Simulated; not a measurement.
**ThCo5 (CaCu5 type): how the settings move a single-point run**

Question: which choices in the input matter for ThCo5 (CaCu5 type)?

Method: reference: DFT PBE, scalar-relativistic, plane waves, PAW.

5 further runs of the same task are left out: 4 that didn't finish, 1 set aside as unsound or not needed.

## (1) The starting structure

The structure is hexagonal, space group P6/mmm (No. 191). The conventional cell has a = 4.946 Å, b = 4.946 Å, c = 4.012 Å, α = 90.00°, β = 90.00°, γ = 120.00°. Th (site symmetry 6/mmm) is surrounded by 18 Co at 2.86 to 3.18 Å. Co (site symmetry -6m2) has 6 Co at 2.46 Å as nearest neighbours. Around Co (site symmetry mmm) lie 8 Co at 2.46 to 2.47 Å.

Structure file:

```cif
data_structure
_symmetry_space_group_name_H-M 'P6/mmm'
_symmetry_Int_Tables_number 191
_cell_length_a 4.9464
_cell_length_b 4.9464
_cell_length_c 4.0122
_cell_angle_alpha 90.000
_cell_angle_beta 90.000
_cell_angle_gamma 120.000
_cell_volume 85.01
loop_
_atom_site_label
_atom_site_type_symbol
_atom_site_symmetry_multiplicity
_atom_site_Wyckoff_symbol
_atom_site_fract_x
_atom_site_fract_y
_atom_site_fract_z
_atom_site_occupancy
Th1 Th 1 a 0.00000 0.00000 0.00000 1
Co1 Co 2 c 0.33333 0.66667 0.00000 1
Co2 Co 3 g 0.50000 0.00000 0.50000 1
```

## (2) Reference

Input file input.yaml:

```yaml
crystal:
  lattice:
    - [4.9463979764, -1.0e-10, 0.0]
    - [-2.4731989881, 4.2837063049, 0.0]
    - [0.0, 0.0, 4.0122303573]
  atoms:
    - { symbol: Th, position: [0.0, 0.0, 0.0] }
    - { symbol: Co, position: [0.3333333333, 0.6666666667, 0.0], spin: 1.45 }
    - { symbol: Co, position: [0.6666666667, 0.3333333333, 0.0], spin: 1.45 }
    - { symbol: Co, position: [0.5, 0.0, 0.5], spin: 1.6 }
    - { symbol: Co, position: [0.5, 0.5, 0.5], spin: 1.6 }
    - { symbol: Co, position: [0.0, 0.5, 0.5], spin: 1.6 }
basis:
  ecutwfc: 420
  ecutrho_ratio: 4
kpoints:
  mp_grid: { grid: [8, 8, 8] }
  band_path:
    path:
      - [[0.0, 0.0, 0.0], [0.5, 0.0, 0.0], [0.33333333, 0.33333333, 0.0], [0.0, 0.0, 0.0], [0.0, 0.0, 0.5], [0.5, 0.0, 0.5], [0.33333333, 0.33333333, 0.5], [0.0, 0.0, 0.5]]
      - [[0.5, 0.0, 0.5], [0.5, 0.0, 0.0]]
      - [[0.33333333, 0.33333333, 0.5], [0.33333333, 0.33333333, 0.0]]
    npoints: 14
hamiltonian:
  xc: pbe
scf:
  occupations: { method: gaussian, width: 0.05 }
  lower_state_search: "off"
  n_extra_bands: 36
output:
  forces: true
  stress: true
  eigenvalues: true
  populations: true
  hubbard: { sites: [{ species: Th, l: f }] }
  dos: { projected: true, de: 0.02, nscf_kmesh: { grid: [12, 12, 12] } }
  bader: true
  write_density: true
  write_potential: true
  elf: true
  volumetric_format: npy
magnetization:
  spin_polarized: true
checkpoint:
  read: start.run
  write: ck
  compress: false
  write_wavefunctions: false
  write_every: 100000
```

On the command line:

```
$ dft run input.yaml --threads 4 --pin off --max-ram 8192MiB --backend cpu --events-out ev --progress --plain --runs-dir out
```

The main lines of its log:

```text
[...]
Basis set: ecut = 420 eV, 1675 PW (Γ), exchange–correlation on 72×72×54 points (8 copies of the dense FFT grid, shifted against one another)
[...]
Magnetic group: BNS 191.233 (UNI 1463), of the structure as read, at distance tolerance 4.4e-5 Å
k-points: 50 of 512
[...]
SCF iter   1: F=—  HF=-38865.258070 eV  |F-HF|=—  |Δ(HF+E_count)|=         —  Δρ=1.58e-6 (↑6.61e-7 ↓1.58e-6)  dr2=2.79e-9  dr2_m=3.24e-10  M=6.254 μB ∫|m|=7.803 μB  β_m=0.30  ethr=1.95e-8  ⟨swp⟩=5.0  Hψ=61722  notcnv=0
preconditioner: auto → Kerker (q_TF=auto, 2.789 Å⁻¹)  [metal: Δε(μ)=0.004 eV  Ē_g=12.893 eV  σ=0.050 eV  W_gap=0.04  n_scr=26 (ndim 8)  ℏωp=29.9 eV  f_vac=0.000  D(μ)=8.13/eV (n_scr^D=94)]
[...]
SCF iter   2: F=-38865.258069 eV  HF=-38865.258069 eV  |F-HF|=2.03e-8  |Δ(HF+E_count)|=   7.98e-7  Δρ=4.44e-6 (↑1.21e-6 ↓4.44e-6)  dr2=2.23e-8  dr2_m=2.33e-9  M=6.254 μB ∫|m|=7.803 μB  ethr=2.88e-12  ⟨swp⟩=12.5  Hψ=51367  notcnv=0
[...]
SCF converged after 2 iterations
Magnetization: 6.2543 μB (51.6271 up, 45.3729 down)
[...]
Free energy (F): -38865.258069 eV
[...]
E sigma→0 (E₀):  -38865.252985 eV
[...]
Fermi energy:    17.733802 eV
[...]
  P = ⅓ Tr σ = -0.0001 GPa (-0.001 kbar)
[...]
```

Wall time 57 s (4 threads of Arm Neoverse V2, shared host); peak memory 1.2 GiB.

## (3) Changed: xc lda, scf.algorithm direct_min, lower_state_search left out

Input file input.yaml:

```yaml
crystal:
  lattice:
    - [4.946397976434, -1.077349803583e-10, 0.0]
    - [-2.473198988124, 4.283706304874, 0.0]
    - [0.0, 0.0, 4.0122303573]
  atoms:
    - { symbol: Th, position: [0.0, 0.0, 0.0] }
    - { symbol: Co, position: [0.3333333333333, 0.6666666666667, 0.0], spin: 1.5 }
    - { symbol: Co, position: [0.6666666666667, 0.3333333333333, 0.0], spin: 1.5 }
    - { symbol: Co, position: [0.5, 0.0, 0.5], spin: 1.5 }
    - { symbol: Co, position: [0.5, 0.5, 0.5], spin: 1.5 }
    - { symbol: Co, position: [0.0, 0.5, 0.5], spin: 1.5 }
basis:
  ecutwfc: 420
  ecutrho_ratio: 4
kpoints:
  mp_grid: { grid: [8, 8, 8] }
hamiltonian:
  xc: lda
scf:
  occupations: { method: gaussian, width: 0.05 }
  algorithm: direct_min
output:
  forces: true
  stress: true
magnetization:
  spin_polarized: true
```

On the command line:

```
$ dft run input.yaml --threads 4 --pin off --max-ram 8192MiB --backend cpu --events-out ev --progress --plain --runs-dir out
```

What it wrote, shortened:

```text
Warning: RAYON_NUM_THREADS=4 ignored (pool sized by the plan → 4); use --threads N
[...]
Pseudopotentials: kind: paw
Pseudopotential: Th, paw, valence charge 12, recommended cutoff 420 eV (normal), Th.paw
Pseudopotential: Co, paw, valence charge 17, recommended cutoff 420 eV (normal), Co.paw
Functional definition: SPW92
[...]
Crystal: 6 atoms, lattice volume = 85.015 Å³
Basis set: ecut = 420 eV, 1675 PW (Γ)
Bands: 63, of which v1, the nominal top of the filled ones, is band 49 counted from 1 (48 counted from 0)
Symmetry: 24 space group operations
Space group: P6/mmm (ITA 191), of the structure as read, at distance tolerance 4.4e-5 Å
Magnetic group: BNS 191.233 (UNI 1463), of the structure as read, at distance tolerance 4.4e-5 Å
k-points: 50 of 512
[...]
Starting moments: Σ|m| = 7.5 μB on 5 of 6 sites
[...]
SCF iter   1: F=—  HF=-38188.193412 eV  |F-HF|=—  |Δ(HF+E_count)|=         —  Δρ=9.27e-2 (↑8.09e-2 ↓9.27e-2)  dr2=1.55e1  dr2_m=1.07e-1  M=6.682 μB ∫|m|=7.192 μB  β_m=0.30  ethr=1.68e-2  ⟨swp⟩=2.0  Hψ=30235  notcnv=0
[...]
spin=Collinear: Kerker preconditioning applied to the charge; magnetization (m = ρ↑ − ρ↓) channel mixes plain (no charge-response kernel on spin).
[...]
SCF iter  12: F=-38186.776582 eV  HF=-38186.776582 eV  |F-HF|=5.89e-10  |Δ(HF+E_count)|=  4.87e-10  Δρ=1.01e-6 (↑3.31e-7 ↓1.01e-6)  dr2=5.24e-10  dr2_m=1.56e-10  M=6.090 μB ∫|m|=7.202 μB  ethr=3.58e-12 (applied; sched 1.00e-12)  ⟨swp⟩=4.4  Hψ=19615  notcnv=0
[...]
SCF converged after 12 iterations
Magnetization: 6.0896 μB (51.5448 up, 45.4552 down)
Absolute magnetization: 7.2022 μB (∫|ρ↑−ρ↓|, with the PAW one-centre terms)
Spin contamination: 0.1895 ħ² per cell (⟨S²⟩ above its minimum at these occupations)
Per-site moments (μB) at R_I (Å): [(-0.15574944555121636, 1.1780192338254885), (1.254185505639318, 1.0157390586893238), (1.2541855056393187, 1.0157390586893238), (1.3717310916302856, 1.0157390586893238), (1.3717310916302852, 1.0157390586893238), (1.3717310916302865, 1.0157390586893238)]
Free energy (F): -38186.776582 eV
[...]
E sigma→0 (E₀):  -38186.771141 eV
Entropy (-TS):   -0.010883 eV (-1.814 meV/atom)
Fermi energy:    17.310380 eV
[...]
--- Forces (eV/Å), atoms counted from 1 ---
  atom   1  Th     0.00000000     0.00000000     0.00000000
  atom   2  Co     0.00000000     0.00000000     0.00000000
  atom   3  Co    -0.00000000    -0.00000000     0.00000000
  atom   4  Co     0.00000000    -0.00000000     0.00000000
  atom   5  Co     0.00000000     0.00000000     0.00000000
  atom   6  Co    -0.00000000    -0.00000000     0.00000000
[...]
--- Stress (GPa, compression-positive) ---
      -13.242414      -0.000000       0.000000
       -0.000000     -13.242414       0.000000
        0.000000       0.000000     -13.440234
  P = ⅓ Tr σ = -13.3084 GPa (-133.084 kbar)
--- Band table (eV; the first three rows and the last of 100) ---
[...]
```

Wall time 75 s (4 threads of Arm Neoverse V2, shared host); peak memory 1.9 GiB.

After a change of functional the difference of the totals has no physical meaning; the pressure goes from 0.0 to -13.3 GPa and the absolute moment goes from 7.80 to 7.20 μB. The search for lower states changed too.

## (4) Changing settings: starting moments, dispersion d4, lower_state_search left out

Input file input.yaml:

```yaml
crystal:
  lattice:
    - [4.946397976434, -1.077349803583e-10, 0.0]
    - [-2.473198988124, 4.283706304874, 0.0]
    - [0.0, 0.0, 4.0122303573]
  atoms:
    - { symbol: Th, position: [0.0, 0.0, 0.0], spin: 1.0 }
    - { symbol: Co, position: [0.3333333333333, 0.6666666666667, 0.0], spin: 1.5 }
    - { symbol: Co, position: [0.6666666666667, 0.3333333333333, 0.0], spin: 1.5 }
    - { symbol: Co, position: [0.5, 0.0, 0.5], spin: 1.5 }
    - { symbol: Co, position: [0.5, 0.5, 0.5], spin: 1.5 }
    - { symbol: Co, position: [0.0, 0.5, 0.5], spin: 1.5 }
basis:
  ecutwfc: 420
  ecutrho_ratio: 4
kpoints:
  mp_grid: { grid: [8, 8, 8] }
hamiltonian:
  xc: pbe
  dispersion: d4
scf:
  occupations: { method: gaussian, width: 0.05 }
output:
  forces: true
  stress: true
magnetization:
  spin_polarized: true
```

On the command line:

```
$ dft run input.yaml --threads 4 --pin off --max-ram 8192MiB --backend cpu --events-out ev --progress --plain --runs-dir out
```

What it wrote, shortened:

```text
Warning: RAYON_NUM_THREADS=4 ignored (pool sized by the plan → 4); use --threads N
[...]
[... 3 set-up lines as earlier in the session ...]
Functional definition: PBE
[...]
Crystal: 6 atoms, lattice volume = 85.015 Å³
Basis set: ecut = 420 eV, 1675 PW (Γ), exchange–correlation on 72×72×54 points (8 copies of the dense FFT grid, shifted against one another)
Bands: 64, of which v1, the nominal top of the filled ones, is band 49 counted from 1 (48 counted from 0)
[... 2 set-up lines as earlier in the session ...]
Magnetic group: BNS 191.233 (UNI 1463), of the structure as read, at distance tolerance 4.4e-5 Å
k-points: 50 of 512
[...]
Starting moments: Σ|m| = 8.5 μB on 6 of 6 sites
[...]
Per-site moments (μB) at R_I (Å): [(-0.19441512033959293, 1.1780192338254885), (1.3181803647593533, 1.0157390586893238), (1.3181803647593535, 1.0157390586893238), (1.457531941929976, 1.0157390586893238), (1.4575319419299795, 1.0157390586893238), (1.4575319419299793, 1.0157390586893238)]
Free energy (F): -38867.950515 eV
[...]
E sigma→0 (E₀):  -38867.945432 eV
Entropy (-TS):   -0.010168 eV (-1.695 meV/atom)
Fermi energy:    17.733801 eV
[...]
--- Forces (eV/Å), atoms counted from 1 ---
  atom   1  Th    -0.00000000     0.00000000     0.00000000
  atom   2  Co     0.00000000     0.00000000     0.00000000
  atom   3  Co    -0.00000000    -0.00000000     0.00000000
  atom   4  Co     0.00000000     0.00000000     0.00000000
  atom   5  Co     0.00000000     0.00000000     0.00000000
  atom   6  Co    -0.00000000    -0.00000000     0.00000000
[...]
--- Stress (GPa, compression-positive) ---
       -4.797990      -0.000000       0.000000
       -0.000000      -4.797990       0.000000
        0.000000       0.000000      -4.765891
  P = ⅓ Tr σ = -4.7873 GPa (-47.873 kbar)
```

It took 16 s on 4 threads of Arm Neoverse V2, shared host; peak memory 0.69 GiB.

The energy moves by -448.7 meV/atom, nearly all of it the dispersion term itself (-448.7 meV/atom); that offset belongs to the model and is no gain or loss of stability; the pressure goes from 0.0 to -4.8 GPa.

## (5) Variant: starting moments, ecutrho_ratio 6, lower_state_search left out

Input file input.yaml:

```yaml
crystal:
  lattice:
    - [4.946397976434, -1.077349803583e-10, 0.0]
    - [-2.473198988124, 4.283706304874, 0.0]
    - [0.0, 0.0, 4.0122303573]
  atoms:
    - { symbol: Th, position: [0.0, 0.0, 0.0] }
    - { symbol: Co, position: [0.3333333333333, 0.6666666666667, 0.0], spin: 1.5 }
    - { symbol: Co, position: [0.6666666666667, 0.3333333333333, 0.0], spin: -1.5 }
    - { symbol: Co, position: [0.5, 0.0, 0.5], spin: -1.5 }
    - { symbol: Co, position: [0.5, 0.5, 0.5], spin: 1.5 }
    - { symbol: Co, position: [0.0, 0.5, 0.5], spin: 1.5 }
basis:
  ecutwfc: 420
  ecutrho_ratio: 6
kpoints:
  mp_grid: { grid: [8, 8, 8] }
hamiltonian:
  xc: pbe
scf:
  occupations: { method: gaussian, width: 0.05 }
output:
  forces: true
  stress: true
magnetization:
  spin_polarized: true
```

On the command line:

```
$ dft run input.yaml --threads 4 --pin off --max-ram 8192MiB --backend cpu --events-out ev --progress --plain --runs-dir out
```

What it wrote, shortened:

```text
Warning: RAYON_NUM_THREADS=4 ignored (pool sized by the plan → 4); use --threads N
[...]
[... 4 set-up lines as earlier in the session ...]
[...]
Crystal: 6 atoms, lattice volume = 85.015 Å³
Basis set: ecut = 420 eV, 1675 PW (Γ), exchange–correlation on 90×90×72 points (8 copies of the dense FFT grid, shifted against one another)
Bands: 63, of which v1, the nominal top of the filled ones, is band 49 counted from 1 (48 counted from 0)
Symmetry: 4 space group operations
Space group: Amm2 (ITA 38), of the structure as read, at distance tolerance 4.4e-5 Å
Magnetic group: BNS 38.187 (UNI 285), of the structure as read, at distance tolerance 4.4e-5 Å
k-points: 105 of 512 (time reversal used)
[...]
Per-site moments (μB) at R_I (Å): [(-0.1944203057663168, 1.1780192338254352), (1.3181688763801453, 1.0157390586893034), (1.318147295989741, 1.0157390586893034), (1.4575647015206037, 1.0157390586893034), (1.4575275363510611, 1.015739058689334), (1.4575275363510596, 1.0157390586893342)]
Free energy (F): -38865.258068 eV
[...]
E sigma→0 (E₀):  -38865.252984 eV
Entropy (-TS):   -0.010167 eV (-1.695 meV/atom)
Fermi energy:    17.733791 eV
[...]
--- Forces (eV/Å), atoms counted from 1 ---
  atom   1  Th    -0.00000000    -0.00000009     0.00000000
  atom   2  Co    -0.00000000    -0.00002153     0.00000000
  atom   3  Co     0.00000000     0.00002182     0.00000000
  atom   4  Co     0.00000000     0.00001501     0.00000000
  atom   5  Co     0.00001316    -0.00000757     0.00000000
  atom   6  Co    -0.00001316    -0.00000757     0.00000000
[...]
--- Stress (GPa, compression-positive) ---
       -0.020095      -0.000000       0.000000
       -0.000000      -0.020640       0.000000
        0.000000       0.000000       0.040852
  P = ⅓ Tr σ = 0.0000 GPa (0.000 kbar)
```

It took 75 s on 4 threads of Arm Neoverse V2, shared host; peak memory 1 GiB.

Changing the spin start, numerical grids and search for lower states hardly moves the energy: 0.0 meV/atom.

## (6) Changing settings: preconditioner kerker, lower_state_search left out

Input file input.yaml:

```yaml
crystal:
  lattice:
    - [4.946397976434, -1.077349803583e-10, 0.0]
    - [-2.473198988124, 4.283706304874, 0.0]
    - [0.0, 0.0, 4.0122303573]
  atoms:
    - { symbol: Th, position: [0.0, 0.0, 0.0] }
    - { symbol: Co, position: [0.3333333333333, 0.6666666666667, 0.0], spin: 1.5 }
    - { symbol: Co, position: [0.6666666666667, 0.3333333333333, 0.0], spin: 1.5 }
    - { symbol: Co, position: [0.5, 0.0, 0.5], spin: 1.5 }
    - { symbol: Co, position: [0.5, 0.5, 0.5], spin: 1.5 }
    - { symbol: Co, position: [0.0, 0.5, 0.5], spin: 1.5 }
basis:
  ecutwfc: 420
  ecutrho_ratio: 4
kpoints:
  mp_grid: { grid: [8, 8, 8] }
hamiltonian:
  xc: pbe
scf:
  occupations: { method: gaussian, width: 0.05 }
  mixing: { preconditioner: kerker }
output:
  forces: true
  stress: true
magnetization:
  spin_polarized: true
```

On the command line:

```
$ dft run input.yaml --threads 4 --pin off --max-ram 8192MiB --backend cpu --events-out ev --progress --plain --runs-dir out
```

What it wrote, shortened:

```text
Warning: RAYON_NUM_THREADS=4 ignored (pool sized by the plan → 4); use --threads N
[...]
[... 4 set-up lines as earlier in the session ...]
[...]
Crystal: 6 atoms, lattice volume = 85.015 Å³
Basis set: ecut = 420 eV, 1675 PW (Γ), exchange–correlation on 72×72×54 points (8 copies of the dense FFT grid, shifted against one another)
Bands: 63, of which v1, the nominal top of the filled ones, is band 49 counted from 1 (48 counted from 0)
[... 2 set-up lines as earlier in the session ...]
Magnetic group: BNS 191.233 (UNI 1463), of the structure as read, at distance tolerance 4.4e-5 Å
k-points: 50 of 512
[...]
Starting moments: Σ|m| = 7.5 μB on 5 of 6 sites
[...]
Per-site moments (μB) at R_I (Å): [(-0.19441314828572878, 1.1780192338254885), (1.3181884354838518, 1.0157390586893238), (1.318188435483852, 1.0157390586893238), (1.4575241175347005, 1.0157390586893238), (1.4575241175347, 1.0157390586893238), (1.4575241175347002, 1.0157390586893238)]
Free energy (F): -38865.258069 eV
[...]
E sigma→0 (E₀):  -38865.252985 eV
Entropy (-TS):   -0.010168 eV (-1.695 meV/atom)
Fermi energy:    17.733789 eV
[...]
--- Forces (eV/Å), atoms counted from 1 ---
  atom   1  Th     0.00000000     0.00000000     0.00000000
  atom   2  Co     0.00000000     0.00000000     0.00000000
  atom   3  Co    -0.00000000    -0.00000000     0.00000000
  atom   4  Co     0.00000000    -0.00000000     0.00000000
  atom   5  Co     0.00000000     0.00000000     0.00000000
  atom   6  Co    -0.00000000     0.00000000     0.00000000
[...]
--- Stress (GPa, compression-positive) ---
       -0.020220      -0.000000       0.000000
       -0.000000      -0.020220       0.000000
        0.000000       0.000000       0.040490
  P = ⅓ Tr σ = 0.0000 GPa (0.000 kbar)
```

It took 16 s on 4 threads of Arm Neoverse V2, shared host; peak memory 0.7 GiB.

The changed input (mixing and search for lower states) leaves the energy the same to the digits printed.

## (7) Comparison

```csv
run,ending,energy change,pressure (GPa),gap (eV),abs. moment (μB),force (eV/Å),cycles,time
reference,converged,0,0.0,0.00,7.80,0.00,-,57 s
"1: xc lda, scf.algorithm direct_min, lower_state_search left out",converged,not comparable,-13.3,0.00,7.20,0.00,12,75 s
"2: starting moments, dispersion d4, lower_state_search left out",converged,-448.7 meV/atom (offset of the dispersion model),-4.8,0.00,7.80,0.00,17,16 s
"3: starting moments, ecutrho_ratio 6, lower_state_search left out",converged,0.0 meV/atom,0.0,0.00,7.80,0.00,21,75 s
"4: preconditioner kerker, lower_state_search left out",converged,0.0 meV/atom,0.0,0.00,7.80,0.00,17,16 s
```

Times don't compare one to one where runs were asked for different outputs or read a saved state (see the inputs); cycles may leave out searches for a lower state.

Residual by cycle in the longest SCF loop of each run; runs are numbered as in the table. The quantity is the density residual dr2, in eV.

```csv
cycle,reference,run 1,run 2,run 3,run 4
1,2.8e-9,15.5,13.9,14.1,13.4
3,-,0.435,0.395,0.448,0.393
5,-,0.156,0.477,0.772,0.533
6,-,0.00231,0.159,0.254,0.169
8,-,7.2e-6,0.00184,1.43,0.00158
10,-,1.0e-7,9.8e-5,0.0319,1.8e-4
12,-,5.2e-10,7.3e-6,2.2e-4,8.3e-7
14,-,-,2.3e-6,1.9e-4,4.5e-7
16,-,-,4.3e-8,2.3e-6,2.6e-8
17,-,-,9.7e-9,3.4e-6,7.2e-9
19,-,-,-,1.4e-7,-
21,-,-,-,7.1e-8,-
```

Of the converged runs whose energies compare with the reference's, none moves it noticeably. The pressure spans -13.3 to 0.0 GPa over the reference and the converged variants. Of the variants the dearest is «xc lda, scf.algorithm direct_min, lower_state_search left out» (75 s), the cheapest «preconditioner kerker, lower_state_search left out» (16 s), on a shared host.
